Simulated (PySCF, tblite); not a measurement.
# C6H4F3N: protonation, NMR shifts, electronic excitations, part 3 of 3

tblite 0.8.0 and PySCF 2.14.0. Atoms count from 0. The steps go on from the part before.

## Step 16: Electronic excitations: TDDFT CAM-B3LYP/def2-SVPD

Job settings and geometry (Å):

```
{"job": {"kind": "uv", "xc": "CAM-B3LYP", "basis": "def2-SVPD", "nstates": 6, "ntriplets": 0}, "charge": 0, "multiplicity": 1}
F      2.572080     0.708364     0.707667
C      1.971445    -0.061267    -0.203504
F      2.458004    -1.296671    -0.081123
F      2.330778     0.395967    -1.406537
C      0.474639    -0.028064    -0.039999
C     -0.184391     1.197664     0.046580
C     -1.571511     1.189580     0.174568
N     -2.297020     0.074706     0.221070
C     -1.657986    -1.087170     0.138920
C     -0.273095    -1.199830     0.006811
H      0.367671     2.139030     0.018447
H     -2.120965     2.134944     0.244983
H     -2.276803    -1.990526     0.180982
H      0.208900    -2.176435    -0.053267
```

Level: TDDFT CAM-B3LYP/def2-SVPD, vertical, gas phase, core orbitals frozen in the response.

What it wrote:

```text
coarse grid: 13320 points
cycle   1  E = -584.4587032045  dE =  2.055e+00  |g| = 9.289e-01  |ddm| = 9.815e+00
cycle   2  E = -584.3969915921  dE =  6.171e-02  |g| = 1.181e+00  |ddm| = 4.633e+00
cycle   3  E = -584.6234263598  dE = -2.264e-01  |g| = 8.457e-02  |ddm| = 2.872e+00
cycle   4  E = -584.6244501408  dE = -1.024e-03  |g| = 5.230e-02  |ddm| = 3.667e-01
cycle   5  E = -584.6251020989  dE = -6.520e-04  |g| = 1.355e-02  |ddm| = 2.611e-01
cycle   6  E = -584.6251426446  dE = -4.055e-05  |g| = 3.550e-03  |ddm| = 7.707e-02
cycle   7  E = -584.6251452262  dE = -2.582e-06  |g| = 9.111e-04  |ddm| = 1.791e-02
final grid: 134544 points
cycle   8  E = -584.7135756180  dE = -4.088e-05  |g| = 4.492e-03  |ddm| = 1.523e-01
cycle   9  E = -584.7135751066  dE =  5.114e-07  |g| = 5.126e-03  |ddm| = 4.025e-02
cycle  10  E = -584.7135796662  dE = -4.560e-06  |g| = 3.595e-04  |ddm| = 1.470e-02
cycle  11  E = -584.7135796901  dE = -2.385e-08  |g| = 2.014e-04  |ddm| = 2.060e-03
cycle  12  E = -584.7135796992  dE = -9.151e-09  |g| = 4.722e-05  |ddm| = 7.670e-04
cycle  13  E = -584.7135796997  dE = -4.511e-10  |g| = 1.934e-05  |ddm| = 3.628e-04
converged SCF energy = -584.7135796997

Static polarisability (au): isotropic 75.236, principal 49.923 85.511 90.274

Singlet excitations
state   eV       nm        f      main configurations
  1   4.8317    256.6   0.00393   H->L 0.97
  2   5.3746    230.7   0.00002   H->L+1 0.99
  3   5.4865    226.0   0.05914   H-1->L 0.80, H-2->L+1 0.19
  4   6.4205    193.1   0.00623   H-1->L+1 0.59, H-2->L 0.39
  5   7.3657    168.3   0.63228   H-2->L 0.56, H-1->L+1 0.37
  6   7.4932    165.5   0.41788   H-2->L+1 0.77, H-1->L 0.17
```

It took 59 s on 1 thread of Arm Neoverse V1, shared host; peak memory 1.2 GiB.

Frontier orbitals and where they lie:

```csv
orbital,eV,atoms
HOMO−3,-12.44,"C9 13 %, C8 13 %, C5 13 %"
HOMO−2,-10.30,"C4 28 %, N7 24 %, C9 13 %"
HOMO−1,-9.45,"C5 22 %, C9 20 %, C6 20 %"
HOMO,-9.39,"N7 60 %, C8 11 %, C6 11 %"
LUMO,-0.57,"C4 23 %, N7 21 %, C5 12 %"
LUMO+1,0.04,"C6 20 %, C9 19 %, C5 17 %"
LUMO+2,1.20,"C1 12 %, C9 12 %, C6 10 %"
```

With each of the 6 states as a Gaussian band of 0.4 eV half-width at 1/e, the curve within the window shown has maxima at 226 nm (ε 2,400), 167 nm (ε 41,000) L/(mol cm). Beyond the last state computed it falls off for lack of states. The curve at chosen wavelengths:

nm, ε (L/mol/cm) and a bar:
```
      159      17810 ##############
      164      36940 #############################
      170      37729 ##############################
      175      21298 #################
      180       7756 ######
      186       1566 #
      191        488 
      196        300 
      202        327 
      207        579 
      212       1101 #
      218       1883 #
      223       2329 ##
      228       2374 ##
      233       2047 ##
      239       1433 #
      244        959 #
      249        614 
      255        365 
      260        249 
      265        177 
      271        118 
      276         82 
      281         54 
      287         31 
      292         19
```

Ground-state properties from the same run:

| property | computed |
| --- | --- |
| dipole moment (D) | 0.37 |
| polarisability (Å³) | 11.15 |
| HOMO–LUMO gap (eV) | 8.83 |
| −ε(HOMO) (eV) | 9.39 |

## Step 17: NMR shifts (C₆H₅F₃N+): GIAO PBE0/pcSseg-1

Job settings and geometry (Å):

```
{"job": {"kind": "nmr", "xc": "PBE0", "basis": "pcSseg-1", "pop": false}, "charge": 1, "multiplicity": 1}
F      2.559250     0.886542     0.422791
C      1.967836    -0.078368    -0.264378
F      2.449784    -1.248450     0.121050
F      2.226690     0.092582    -1.552537
C      0.460180    -0.022860    -0.051831
C     -0.178889     1.217209     0.023737
C     -1.552621     1.249833     0.167908
N     -2.236851     0.094052     0.236268
C     -1.654458    -1.115568     0.176768
C     -0.281976    -1.201811     0.032263
H      0.386527     2.149848    -0.023580
H     -2.129380     2.174386     0.232086
H     -2.307887    -1.987186     0.247416
H      0.203318    -2.178373    -0.010359
H     -3.251367     0.137976     0.341399
```

Level: GIAO PBE0/pcSseg-1 NMR shielding, non-relativistic, gas phase.

What it wrote:

```text
coarse grid: 13936 points
cycle   1  E = -584.7950613032  dE =  2.274e+00  |g| = 8.919e-01  |ddm| = 3.752e+00
cycle   2  E = -584.6623098305  dE =  1.328e-01  |g| = 1.319e+00  |ddm| = 1.328e+00
cycle   3  E = -584.9399033506  dE = -2.776e-01  |g| = 5.106e-02  |ddm| = 7.546e-01
cycle   4  E = -584.9400892278  dE = -1.859e-04  |g| = 3.664e-02  |ddm| = 5.202e-02
cycle   5  E = -584.9403217438  dE = -2.325e-04  |g| = 1.269e-02  |ddm| = 2.908e-02
cycle   6  E = -584.9403552358  dE = -3.349e-05  |g| = 3.384e-03  |ddm| = 1.124e-02
cycle   7  E = -584.9403576258  dE = -2.390e-06  |g| = 1.011e-03  |ddm| = 3.189e-03
final grid: 139912 points
cycle   8  E = -585.0151245635  dE = -5.658e-05  |g| = 7.311e-03  |ddm| = 4.476e-02
cycle   9  E = -585.0151203073  dE =  4.256e-06  |g| = 9.148e-03  |ddm| = 1.371e-02
cycle  10  E = -585.0151366400  dE = -1.633e-05  |g| = 1.135e-03  |ddm| = 6.931e-03
cycle  11  E = -585.0151368737  dE = -2.337e-07  |g| = 3.015e-04  |ddm| = 9.442e-04
cycle  12  E = -585.0151368904  dE = -1.667e-08  |g| = 1.469e-04  |ddm| = 3.341e-04
cycle  13  E = -585.0151368953  dE = -4.920e-09  |g| = 4.082e-05  |ddm| = 1.525e-04
cycle  14  E = -585.0151368957  dE = -3.697e-10  |g| = 1.115e-05  |ddm| = 4.038e-05
converged SCF energy = -585.0151368957

GIAO shielding tensors (ppm)
atom      isotropic    diamagn.    paramagn.     s11        s22        s33       span
  0 F      257.566     472.138    -214.572    193.174    245.759    333.765    140.590
  1 C       60.396     239.780    -179.384     45.152     62.311     73.724     28.572
  2 F      267.078     471.994    -204.916    200.303    261.461    339.471    139.169
  3 F      234.543     471.531    -236.988    165.431    235.411    302.788    137.358
  4 C       20.991     265.862    -244.871    -83.813    -15.087    161.873    245.686
  5 C       50.225     252.045    -201.821    -53.006     21.289    182.391    235.396
  6 C       36.425     252.559    -216.135    -63.398     14.309    158.364    221.762
  7 N       49.588     330.356    -280.768   -103.899     32.241    220.423    324.322
  8 C       36.254     252.475    -216.221    -62.647     13.174    158.235    220.882
  9 C       51.278     252.050    -200.772    -51.329     22.423    182.741    234.070
 10 H       22.539      29.719      -7.180     18.332     21.579     27.705      9.373
 11 H       22.461      27.083      -4.623     17.959     24.091     25.332      7.373
 12 H       22.457      27.089      -4.632     17.923     24.130     25.318      7.395
 13 H       22.516      30.029      -7.513     18.102     21.696     27.749      9.647
 14 H       20.713      26.248      -5.535     14.063     22.777     25.300     11.237
```

Run time: 28 s. Hardware: 1 thread of Arm Neoverse V1, shared host; peak memory 1.3 GiB.

The references, computed at this level on geometries of the same kind, shield at (ppm): ¹H TMS 31.27, ¹³C TMS 184.4, ¹⁹F CFCl3 177.2, ¹⁵N NH3 265.7. Their shielding less the atom's gives the shift. The references are single molecules in the gas phase, so shifts against H2O, NH3, PH3, H3PO4 or CFCl3 are not on the usual liquid scales and can be off by tens of ppm. Atoms listed in one row are averaged.

```csv
atoms,environment,σ (ppm),δ (ppm)
C4,carbon bonded to 3 C,21.0,163.4
"C6, C8","carbon bonded to C, N, H",36.3,148.1
"C5, C9","carbon bonded to 2 C, H",50.8,133.7
C1,"carbon bonded to C, 3 F",60.4,124.0
H14,hydrogen on a nitrogen bonded to 2 C,20.71,10.55
"H11, H12","hydrogen on a carbon bonded to C, N",22.46,8.81
"H10, H13",hydrogen on a carbon bonded to 2 C,22.53,8.74
"F0, F2, F3",fluorine bonded to C,253.1,-75.8
N7,"nitrogen bonded to 2 C, H",49.6,216.1
```

Ring of atoms C4, C5, C6, N7, C8, C9: NICS(0) -8.6, NICS(1) -10.9, NICS(1)zz -27.0 ppm (means of both faces).

## Step 18: Electronic excitations (C₆H₅F₃N+): TDDFT CAM-B3LYP/def2-SVPD

The job, as its differences from that of step 17:

```diff
@@ -1,2 +1,2 @@
-{"job": {"kind": "nmr", "xc": "PBE0", "basis": "pcSseg-1", "pop": false}, "charge": 1, "multiplicity": 1}
+{"job": {"kind": "uv", "xc": "CAM-B3LYP", "basis": "def2-SVPD", "nstates": 6, "ntriplets": 0}, "charge": 1, "multiplicity": 1}
 F      2.559250     0.886542     0.422791
```

Level: TDDFT CAM-B3LYP/def2-SVPD, vertical, gas phase, core orbitals frozen in the response.

What it wrote:

```text
coarse grid: 13936 points
cycle   1  E = -584.8001214421  dE =  2.469e+00  |g| = 9.354e-01  |ddm| = 9.510e+00
cycle   2  E = -584.7680273975  dE =  3.209e-02  |g| = 1.140e+00  |ddm| = 2.957e+00
cycle   3  E = -584.9770463793  dE = -2.090e-01  |g| = 6.807e-02  |ddm| = 1.703e+00
cycle   4  E = -584.9777346102  dE = -6.882e-04  |g| = 3.038e-02  |ddm| = 2.569e-01
cycle   5  E = -584.9779099649  dE = -1.754e-04  |g| = 1.102e-02  |ddm| = 8.378e-02
cycle   6  E = -584.9779379813  dE = -2.802e-05  |g| = 2.707e-03  |ddm| = 3.188e-02
cycle   7  E = -584.9779398516  dE = -1.870e-06  |g| = 9.826e-04  |ddm| = 8.002e-03
final grid: 139912 points
cycle   8  E = -585.0659911689  dE = -4.565e-05  |g| = 4.998e-03  |ddm| = 1.452e-01
cycle   9  E = -585.0659900453  dE =  1.124e-06  |g| = 5.843e-03  |ddm| = 1.789e-02
cycle  10  E = -585.0659962714  dE = -6.226e-06  |g| = 4.471e-04  |ddm| = 8.297e-03
cycle  11  E = -585.0659963107  dE = -3.931e-08  |g| = 2.750e-04  |ddm| = 1.433e-03
cycle  12  E = -585.0659963280  dE = -1.726e-08  |g| = 7.007e-05  |ddm| = 7.036e-04
cycle  13  E = -585.0659963291  dE = -1.066e-09  |g| = 2.369e-05  |ddm| = 1.622e-04
cycle  14  E = -585.0659963292  dE = -1.673e-10  |g| = 5.316e-06  |ddm| = 6.857e-05
converged SCF energy = -585.0659963292

Static polarisability (au): isotropic 70.828, principal 45.584 79.416 87.483

Singlet excitations
state   eV       nm        f      main configurations
  1   5.4373    228.0   0.10519   H->L 0.88, H-1->L+1 0.11
  2   6.3486    195.3   0.01906   H-1->L 0.66, H->L+1 0.33
  3   6.8584    180.8   0.00479   H-2->L 0.94
  4   7.4013    167.5   0.63295   H->L+1 0.64, H-1->L 0.32
  5   7.4200    167.1   0.00002   H-4->L 0.90
  6   7.6985    161.0   0.32390   H-1->L+1 0.86, H->L 0.10
```

It took 65 s on 1 thread of Arm Neoverse V1, shared host; peak memory 1.2 GiB.

Frontier orbitals and where they lie:

```
orbital      eV                       atoms
 HOMO−3  -17.47   F3 34 %, F0 32 %, F2 31 %
 HOMO−2  -16.85   F3 19 %, C4 19 %, F0 16 %
 HOMO−1  -15.91   C4 29 %, C9 17 %, N7 17 %
   HOMO  -15.01   C6 22 %, C8 22 %, C5 19 %
   LUMO   -6.43   C4 24 %, N7 19 %, C8 15 %
 LUMO+1   -5.27   C5 20 %, C9 20 %, C6 18 %
 LUMO+2   -3.51  H14 31 %, C6 14 %, C8 14 %
```

With each of the 6 states as a Gaussian band of 0.4 eV half-width at 1/e, the curve within the window shown has maxima at 228 nm (ε 4,300), 166 nm (ε 34,000) L/(mol cm). Beyond the last state computed it falls off for lack of states. The curve at chosen wavelengths:

```tsv
nm	ε (L/mol/cm)
155	10231
159	21958
163	32163
167	33758
171	26031
175	15093
179	6849
183	2701
187	1243
191	913
195	862
199	812
203	800
208	1072
212	1645
216	2481
220	3365
224	4026
228	4263
232	4035
236	3448
240	2687
244	1927
248	1283
252	799
256	468
```

Ground-state properties from the same run:

| property | computed |
| --- | --- |
| polarisability (Å³) | 10.50 |
| HOMO–LUMO gap (eV) | 8.58 |
| −ε(HOMO) (eV) | 15.01 |

## Step 19: Spectra of the species

Job settings and geometry (Å):

```
{"job": {"kind": "pa", "geom": {"xc": "PBE0", "basis": "def2-SVP", "d3": "d3bj", "grid": 1}, "level": {"xc": "wB97X", "basis": "def2-TZVP", "d3": "d3bj", "solvents": ["acetone", "tetrahydrofuran"]}, "spectra": true}, "charge": 0, "multiplicity": 1}
F      2.572080     0.708364     0.707667
C      1.971445    -0.061267    -0.203504
F      2.458004    -1.296671    -0.081123
F      2.330778     0.395967    -1.406537
C      0.474639    -0.028064    -0.039999
C     -0.184391     1.197664     0.046580
C     -1.571511     1.189580     0.174568
N     -2.297020     0.074706     0.221070
C     -1.657986    -1.087170     0.138920
C     -0.273095    -1.199830     0.006811
H      0.367671     2.139030     0.018447
H     -2.120965     2.134944     0.244983
H     -2.276803    -1.990526     0.180982
H      0.208900    -2.176435    -0.053267
```

What it wrote:

```text
nmr FC(F)(F)c1ccncc1 +0: GIAO PBE0/pcSseg-1 NMR shielding, non-relativistic, gas phase
uv FC(F)(F)c1ccncc1 +0: TDDFT CAM-B3LYP/def2-SVPD, vertical, gas phase, core orbitals frozen in the response
nmr FC(F)(F)c1cc[nH+]cc1 +1: GIAO PBE0/pcSseg-1 NMR shielding, non-relativistic, gas phase
uv FC(F)(F)c1cc[nH+]cc1 +1: TDDFT CAM-B3LYP/def2-SVPD, vertical, gas phase, core orbitals frozen in the response
```

Run time: 3 min. Hardware: 1 thread of Arm Neoverse V1, shared host; peak memory 1.2 GiB.

This step only lists the spectra that were run on the species above.

## Step 20: What came out

What follows sums up all 3 parts.

| quantity | value |
| --- | --- |
| strongest single infrared mode (GFN2-xTB) | 1042 cm⁻¹, 319 km/mol |
| zero-point energy (GFN2-xTB) | 55.9 kcal/mol |
| point group | C1 |
| rotational constants (main isotopes) | 2.94, 0.94, 0.82 GHz |
| proton affinity (−ΔH), N7 (wB97X-D3(BJ)/def2-TZVP) | 911.2 kJ/mol |
| ¹³C shifts against TMS (PBE0/pcSseg-1, means over atoms taken as alike) | 156.7, 144.5, 128.3, 124.6 ppm |
| ¹H shifts against TMS (PBE0/pcSseg-1, means over atoms taken as alike) | 9.02, 7.52 ppm |
| ¹⁹F shifts against CFCl3 (PBE0/pcSseg-1, means over atoms taken as alike) | -78.2 ppm |
| ¹⁵N shifts against NH3 (PBE0/pcSseg-1) | 374.5 ppm |
| lowest singlet (CAM-B3LYP/def2-SVPD) | 4.83 eV (257 nm), f = 0.004 |
| brightest single state of those computed | state 5, 7.37 eV, f = 0.632 |

In words: The lowest mode is slightly imaginary (6i cm⁻¹), a soft motion within the noise of the Hessian, so the minimum is not strictly shown. The strongest single mode, at 1042 cm⁻¹, moves mainly C1. GFN2-xTB is a fitted tight-binding method: band positions and strengths are rough. Its intensities can rank the bands wrongly. Over 5 steps the energy fell by 0.038 eV; of the close pairs, C8–H12 changed most, 1.081 to 1.096 Å (PBE0/def2-SVP). No frequency check was run at this level, so the end point may be a saddle. The proton affinity (−ΔH) at N7 is 911.2 kJ/mol at wB97X-D3(BJ)/def2-TZVP; zero-point and thermal terms move it by -26.1 kJ/mol from the electronic value. At PBE0/pcSseg-1: Shielding is most anisotropic at N7 (span 756 ppm, paramagnetic term -439 ppm). NICS(1)zz of -29 ppm above the planar ring from C4 marks a diatropic (aromatic) ring current. The lowest singlet, at 4.83 eV, is HOMO→LUMO 0.97 and is weak; of the 6 states computed, the strongest absorption comes from state 5 at 7.37 eV (the last state computed is bright too, and its partners may lie past the list).
